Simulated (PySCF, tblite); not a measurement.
**C₃H₉BSSi: geometry, infrared bands and NMR shifts**

Aim: predict the infrared bands and NMR shifts of C₃H₉BSSi (`C=C(C)SB[SiH3]`).

Computed with tblite 0.8.0 and PySCF 2.14.0, with density-fitted response routines of our own, on a single molecule in the gas phase. Atoms count from 0, in the outputs and in this text.

### 1 Starting geometry

15 atoms, charge 0, multiplicity 1; geometry from: force field or distance geometry start.

Bonds of the start (Å): C0–C1 1.36, C1–C2 1.49, C1–S3 1.80, S3–B4 1.90, B4–Si5 1.94, C0–H6 1.09, C0–H7 1.07, C2–H8 1.09, C2–H9 1.10, C2–H10 1.12, B4–H11 1.18, Si5–H12 1.46, Si5–H13 1.47, Si5–H14 1.48.

### 2 Geometry optimisation with GFN2-xTB

The job: settings as JSON, then the geometry in Å.

```
{"job": {"kind": "relax", "xc": "GFN2-xTB", "basis": "xTB"}, "charge": 0, "multiplicity": 1}
C     -1.202500    -0.572400     0.654300
C     -1.279200     0.350500    -0.344700
C     -2.454800     1.268100    -0.382200
S      0.025500     0.471700    -1.576600
B      1.285700    -0.871600    -1.104800
Si     3.008600    -0.425700    -0.337500
H     -2.055400    -0.543900     1.339200
H     -0.377600    -1.255000     0.747600
H     -3.232800     0.964100     0.322300
H     -2.796100     1.338700    -1.427500
H     -2.036900     2.270800    -0.106500
H      0.837300    -1.945500    -0.937200
H      3.920300    -1.533500    -0.631600
H      3.470300     0.860400    -0.880000
H      2.883300    -0.368700     1.137600
```

Run with:

```bash
OMP_NUM_THREADS=1 python probes_run.py task.json out
```

This one command runs all jobs of the session in turn.

What it wrote:

```text
step      E/eV     max force
  0    -466.94658    2.694
  1    -467.07561    1.935
  2    -467.16253    0.797
  3    -467.23767    0.533
  4    -467.26826    0.481
  5    -467.30544    0.338
  6    -467.32543    0.330
  7    -467.34622    0.318
  8    -467.36277    0.390
  9    -467.37934    0.366
 10    -467.39592    0.326
 11    -467.41179    0.307
 12    -467.42565    0.278
 13    -467.43771    0.262
 14    -467.44904    0.272
 15    -467.46077    0.270
 16    -467.47225    0.380
 17    -467.48392    0.379
 18    -467.49672    0.266
 19    -467.51183    0.315
 20    -467.52880    0.307
 21    -467.54437    0.259
 22    -467.55629    0.248
 23    -467.56756    0.271
 24    -467.58017    0.291
 25    -467.59218    0.282
 26    -467.60320    0.272
 27    -467.61358    0.314
 28    -467.62461    0.402
 29    -467.64117    0.352
 30    -467.66632    0.427
 31    -467.67853    0.286
 32    -467.69154    0.272
 33    -467.70857    0.266
 34    -467.72387    0.377
 35    -467.73727    0.334
 36    -467.74526    0.297
 37    -467.75331    0.246
 38    -467.75818    0.137
 39    -467.76388    0.200
 40    -467.76627    0.205
 41    -467.77060    0.161
 42    -467.77395    0.175
 43    -467.77760    0.139
 44    -467.78052    0.183
 45    -467.78306    0.170
 46    -467.78524    0.131
 47    -467.78706    0.121
 48    -467.78842    0.104
 49    -467.78968    0.094
 50    -467.79111    0.115
 51    -467.79263    0.131
 52    -467.79386    0.096
 53    -467.79464    0.055
 54    -467.79524    0.080
 55    -467.79613    0.094
 56    -467.79736    0.105
 57    -467.79831    0.074
 58    -467.79895    0.081
 59    -467.79957    0.072
 60    -467.80045    0.093
 61    -467.80147    0.101
 62    -467.80225    0.059
 63    -467.80270    0.059
 64    -467.80312    0.066
 65    -467.80382    0.084
 66    -467.80496    0.113
 67    -467.80636    0.096
 68    -467.80750    0.075
 69    -467.80826    0.064
 70    -467.80897    0.084
 71    -467.80987    0.097
 72    -467.81077    0.078
 73    -467.81135    0.055
 74    -467.81171    0.050
 75    -467.81202    0.049
 76    -467.81250    0.062
 77    -467.81309    0.069
 78    -467.81372    0.059
 79    -467.81429    0.058
 80    -467.81475    0.057
 81    -467.81514    0.044
 82    -467.81547    0.046
 83    -467.81576    0.044
 84    -467.81599    0.032
 85    -467.81616    0.034
 86    -467.81630    0.026
 87    -467.81646    0.034
 88    -467.81661    0.036
 89    -467.81674    0.026
 90    -467.81686    0.027
 91    -467.81697    0.026
 92    -467.81710    0.027
 93    -467.81720    0.027
 94    -467.81726    0.018
 95    -467.81730    0.015
 96    -467.81734    0.014
 97    -467.81739    0.017
 98    -467.81743    0.014
 99    -467.81746    0.012
100    -467.81748    0.010
```

Step by step: (not every step is listed)

| step | energy from step 0 (eV) | largest force (eV/Å) |
| --- | --- | --- |
| 0 | 0.0000 | 2.6937 |
| 1 | -0.1290 | 1.9354 |
| 2 | -0.2160 | 0.7975 |
| 3 | -0.2911 | 0.5334 |
| 4 | -0.3217 | 0.4814 |
| 5 | -0.3589 | 0.3381 |
| 6 | -0.3788 | 0.3300 |
| 7 | -0.3996 | 0.3182 |
| 8 | -0.4162 | 0.3905 |
| 16 | -0.5257 | 0.3795 |
| 24 | -0.6336 | 0.2906 |
| 32 | -0.7450 | 0.2722 |
| 40 | -0.8197 | 0.2047 |
| 48 | -0.8418 | 0.1040 |
| 56 | -0.8508 | 0.1053 |
| 64 | -0.8565 | 0.0660 |
| 72 | -0.8642 | 0.0784 |
| 80 | -0.8682 | 0.0569 |
| 88 | -0.8700 | 0.0357 |
| 95 | -0.8707 | 0.0151 |
| 96 | -0.8708 | 0.0144 |
| 97 | -0.8708 | 0.0169 |
| 98 | -0.8709 | 0.0136 |
| 99 | -0.8709 | 0.0121 |
| 100 | -0.8709 | 0.0100 |

Distances of close pairs at the start and the end, largest changes first:

| bond | before (Å) | after (Å) | change (Å) |
| --- | --- | --- | --- |
| S3–B4 | 1.901 | 1.757 | -0.145 |
| C0–C1 | 1.362 | 1.321 | -0.042 |
| C2–H10 | 1.121 | 1.089 | -0.032 |
| B4–Si5 | 1.938 | 1.966 | +0.028 |
| C0–H6 | 1.094 | 1.077 | -0.017 |
| C2–H9 | 1.102 | 1.090 | -0.012 |
| Si5–H14 | 1.482 | 1.473 | -0.009 |
| Si5–H12 | 1.465 | 1.471 | +0.006 |

The end geometry stands in the next job.

### 3 Harmonic vibrations with GFN2-xTB

The job: settings as JSON, then the geometry in Å.

```
{"job": {"kind": "ir", "xc": "GFN2-xTB", "basis": "xTB"}, "charge": 0, "multiplicity": 1}
C     -1.696546    -0.665720     0.880949
C     -1.377939     0.342500     0.089821
C     -2.350305     1.199050    -0.648630
S      0.330202     0.871854    -0.140414
B      1.270506    -0.589936    -0.394019
Si     3.212517    -0.430588    -0.654935
H     -2.723714    -0.961239     1.016360
H     -0.957718    -1.239703     1.412775
H     -3.372632     0.915317    -0.412265
H     -2.193478     1.105619    -1.722744
H     -2.194453     2.243264    -0.382175
H      0.688131    -1.607267    -0.410866
H      3.775713    -1.513104    -1.475608
H      3.636364     0.817293    -1.305075
H      3.948937    -0.479351     0.619258
```

What it wrote:

```text
mode    cm-1     km/mol
  1     -16.0      0.08
  2      48.4      0.81
  3      91.1      1.55
  4     123.1      2.29
  5     137.5      0.28
  6     206.3      1.07
  7     310.9      1.28
  8     376.7      4.66
  9     431.1     13.37
 10     452.5     28.60
 11     481.1     52.27
 12     620.0      3.18
 13     655.3      2.21
 14     663.9      7.84
 15     701.6      3.94
 16     809.1    136.86
 17     814.9    475.47
 18     824.5    238.81
 19     861.8     25.60
 20     881.5     24.32
 21     939.6      0.38
 22    1005.8      4.82
 23    1027.1     27.50
 24    1041.8      1.89
 25    1164.0     52.42
 26    1388.5      9.28
 27    1407.0      4.42
 28    1461.5      9.54
 29    1473.6      6.78
 30    1700.8     33.86
 31    2188.3    347.97
 32    2207.0    437.19
 33    2218.1    232.89
 34    2625.2     82.07
 35    3007.6     13.66
 36    3025.2      9.37
 37    3041.3     26.88
 38    3098.4     15.01
 39    3130.2     29.95
```

Which atoms move in the most intense modes:

| cm⁻¹ | km/mol | atoms |
| --- | --- | --- |
| 809 | 136.9 | H14 52 %, H12 30 %, H13 13 % |
| 815 | 475.5 | H14 41 %, H13 32 %, H12 18 % |
| 824 | 238.8 | H13 49 %, H12 45 % |
| 1164 | 52.4 | C1 45 %, H8 16 %, C2 12 %, H6 11 % |
| 2188 | 348.0 | H14 96 % |
| 2207 | 437.2 | H12 90 % |
| 2218 | 232.9 | H13 91 % |
| 2625 | 82.1 | H11 92 % |

### 4 NMR shieldings: PBE0/pcSseg-1

Settings changed since step 3:

```diff
@@ -1,2 +1,2 @@
-{"job": {"kind": "ir", "xc": "GFN2-xTB", "basis": "xTB"}, "charge": 0, "multiplicity": 1}
+{"job": {"kind": "nmr", "xc": "PBE0", "basis": "pcSseg-1"}, "charge": 0, "multiplicity": 1}
 C     -1.696546    -0.665720     0.880949
```

Method: GIAO PBE0/pcSseg-1 NMR shielding, non-relativistic, gas phase.

What it wrote:

```text
coarse grid: 13176 points
cycle   1  E = -831.6880407509  dE =  4.372e-01  |g| = 3.205e-01  |ddm| = 3.473e+00
cycle   2  E = -831.6860775007  dE =  1.963e-03  |g| = 3.431e-01  |ddm| = 5.711e-01
cycle   3  E = -831.7144901468  dE = -2.841e-02  |g| = 7.968e-02  |ddm| = 3.206e-01
cycle   4  E = -831.7160286193  dE = -1.538e-03  |g| = 2.974e-02  |ddm| = 1.043e-01
cycle   5  E = -831.7162545457  dE = -2.259e-04  |g| = 6.311e-03  |ddm| = 3.409e-02
cycle   6  E = -831.7162659811  dE = -1.144e-05  |g| = 2.065e-03  |ddm| = 1.177e-02
cycle   7  E = -831.7162671046  dE = -1.124e-06  |g| = 3.561e-04  |ddm| = 2.753e-03
final grid: 116856 points
cycle   8  E = -831.7529353114  dE = -3.159e-05  |g| = 8.067e-03  |ddm| = 2.987e-02
cycle   9  E = -831.7529263980  dE =  8.913e-06  |g| = 9.829e-03  |ddm| = 1.701e-02
cycle  10  E = -831.7529523389  dE = -2.594e-05  |g| = 7.881e-04  |ddm| = 1.094e-02
cycle  11  E = -831.7529525238  dE = -1.849e-07  |g| = 1.960e-04  |ddm| = 1.318e-03
cycle  12  E = -831.7529525325  dE = -8.608e-09  |g| = 7.731e-05  |ddm| = 2.722e-04
cycle  13  E = -831.7529525338  dE = -1.393e-09  |g| = 3.636e-05  |ddm| = 1.160e-04
cycle  14  E = -831.7529525342  dE = -3.427e-10  |g| = 7.250e-06  |ddm| = 3.962e-05
converged SCF energy = -831.7529525342

GIAO shielding tensors (ppm)
atom      isotropic    diamagn.    paramagn.     s11        s22        s33       span
  0 C       63.403     254.647    -191.244    -35.920     80.606    145.522    181.442
  1 C       24.744     264.966    -240.222    -83.418     28.572    129.079    212.497
  2 C      159.067     245.505     -86.438    143.061    147.923    186.216     43.156
  3 S      214.362    1061.777    -847.414    -73.268    263.936    452.418    525.686
  4 B       22.114     201.697    -179.583    -49.345    -12.843    128.530    177.875
  5 Si     464.713     879.436    -414.723    442.158    463.910    488.071     45.913
  6 H       26.073      30.917      -4.844     23.640     24.845     29.735      6.095
  7 H       26.103      32.982      -6.879     22.897     24.768     30.644      7.747
  8 H       29.587      28.558       1.029     25.483     27.930     35.347      9.864
  9 H       29.467      28.951       0.516     25.816     28.351     34.234      8.418
 10 H       29.439      28.615       0.823     25.352     28.364     34.600      9.248
 11 H       23.168      32.635      -9.467     16.200     25.331     27.973     11.773
 12 H       28.095      27.851       0.243     24.981     25.961     33.343      8.363
 13 H       28.195      27.899       0.296     24.654     27.207     32.725      8.072
 14 H       28.050      27.669       0.380     25.063     26.018     33.069      8.007
```

Wall time 37 s (1 thread of Arm Neoverse N1, shared host); peak memory 0.73 GiB.

The references, computed at this level on geometries of the same kind, shield at (ppm): 1H TMS 31.72, 13C TMS 186.9, 29Si TMS 349.2, 11B BF3·OEt2 100.1, 33S CS2 504. Their shielding less the atom's gives the shift. The references are single molecules in the gas phase. Atoms listed in one row are averaged.

| atoms | environment | σ (ppm) | δ (ppm) | δ scaled to CDCl3 |
| --- | --- | --- | --- | --- |
| C1 | fully substituted alkene carbon | 24.7 | 162.2 | 152.0 |
| C0 | terminal =CH2 carbon | 63.4 | 123.5 | 118.6 |
| C2 | allylic methyl carbon | 159.1 | 27.9 | 25.3 |
| H11 | hydrogen on a boron bonded to S, Si | 23.17 | 8.55 | – |
| H6 | hydrogen on a terminal =CH2 carbon | 26.07 | 5.64 | 5.43 |
| H7 | hydrogen on a terminal =CH2 carbon | 26.10 | 5.61 | 5.40 |
| H12, H13, H14 | hydrogen on a silicon bonded to B | 28.11 | 3.60 | – |
| H8, H9, H10 | hydrogen on an allylic methyl carbon | 29.50 | 2.22 | 2.20 |
| S3 | sulfur bonded to C, B | 214 | 289 | – |
| B4 | boron bonded to S, Si, H | 22.1 | 78.0 | – |
| Si5 | silicon bonded to B, 3 H | 464.7 | -115.6 | – |

The scaled column applies a straight-line fit of computed shieldings to shifts measured in CDCl3, with any fitted terms for Cl, Br or S neighbours (root-mean-square error 0.16 ppm for H, 1.9 ppm for C).

The run also stored atomic charges by several schemes (e):

| atoms | Mulliken | IAO | Hirshfeld | ESP fit |
| --- | --- | --- | --- | --- |
| C0 | -0.03 | -0.32 | -0.10 | -0.62 |
| C1 | -0.51 | -0.07 | 0.01 | 0.41 |
| C2 | -0.14 | -0.43 | -0.12 | -0.61 |
| S3 | 0.01 | 0.21 | 0.04 | -0.22 |
| B4 | -0.22 | -0.35 | 0.00 | 0.12 |
| Si5 | 0.37 | 0.44 | 0.22 | 0.24 |

Mayer bond orders: C0–C1 1.93, C1–C2 1.03, C1–S3 1.01, S3–B4 1.34, B4–Si5 0.92.

### 5 What came out

| quantity | value |
| --- | --- |
| strongest single infrared mode (GFN2-xTB) | 815 cm⁻¹, 475 km/mol |
| zero-point energy (GFN2-xTB) | 66.7 kcal/mol |
| 13C shifts against TMS (PBE0/pcSseg-1) | 162.2, 123.5, 27.9 ppm |
| 1H shifts against TMS (PBE0/pcSseg-1, means over atoms taken as alike) | 8.55, 5.64, 5.61, 3.60, 2.22 ppm |
| 33S shifts against CS2 (PBE0/pcSseg-1) | 289 ppm |
| 11B shifts against BF3·OEt2 (PBE0/pcSseg-1) | 78.0 ppm |
| 29Si shifts against TMS (PBE0/pcSseg-1) | -115.6 ppm |

What this shows: Over 100 steps the energy fell by 0.871 eV; of the close pairs, S3–B4 changed most, 1.901 to 1.757 Å. The lowest mode is slightly imaginary (16i cm⁻¹), a soft motion within the noise of the Hessian, so the minimum is not strictly shown. The strongest single mode, at 815 cm⁻¹, moves mainly H14 and H13. GFN2-xTB is a fitted tight-binding method: band positions and strengths are rough. Its intensities can rank the bands wrongly. The most deshielded carbon is C1 (fully substituted alkene carbon), at 162.2 ppm: an sp2 carbon of a C=C bond. At PBE0/pcSseg-1: The largest span, 526 ppm, is at S3, where the paramagnetic term is -847 ppm.
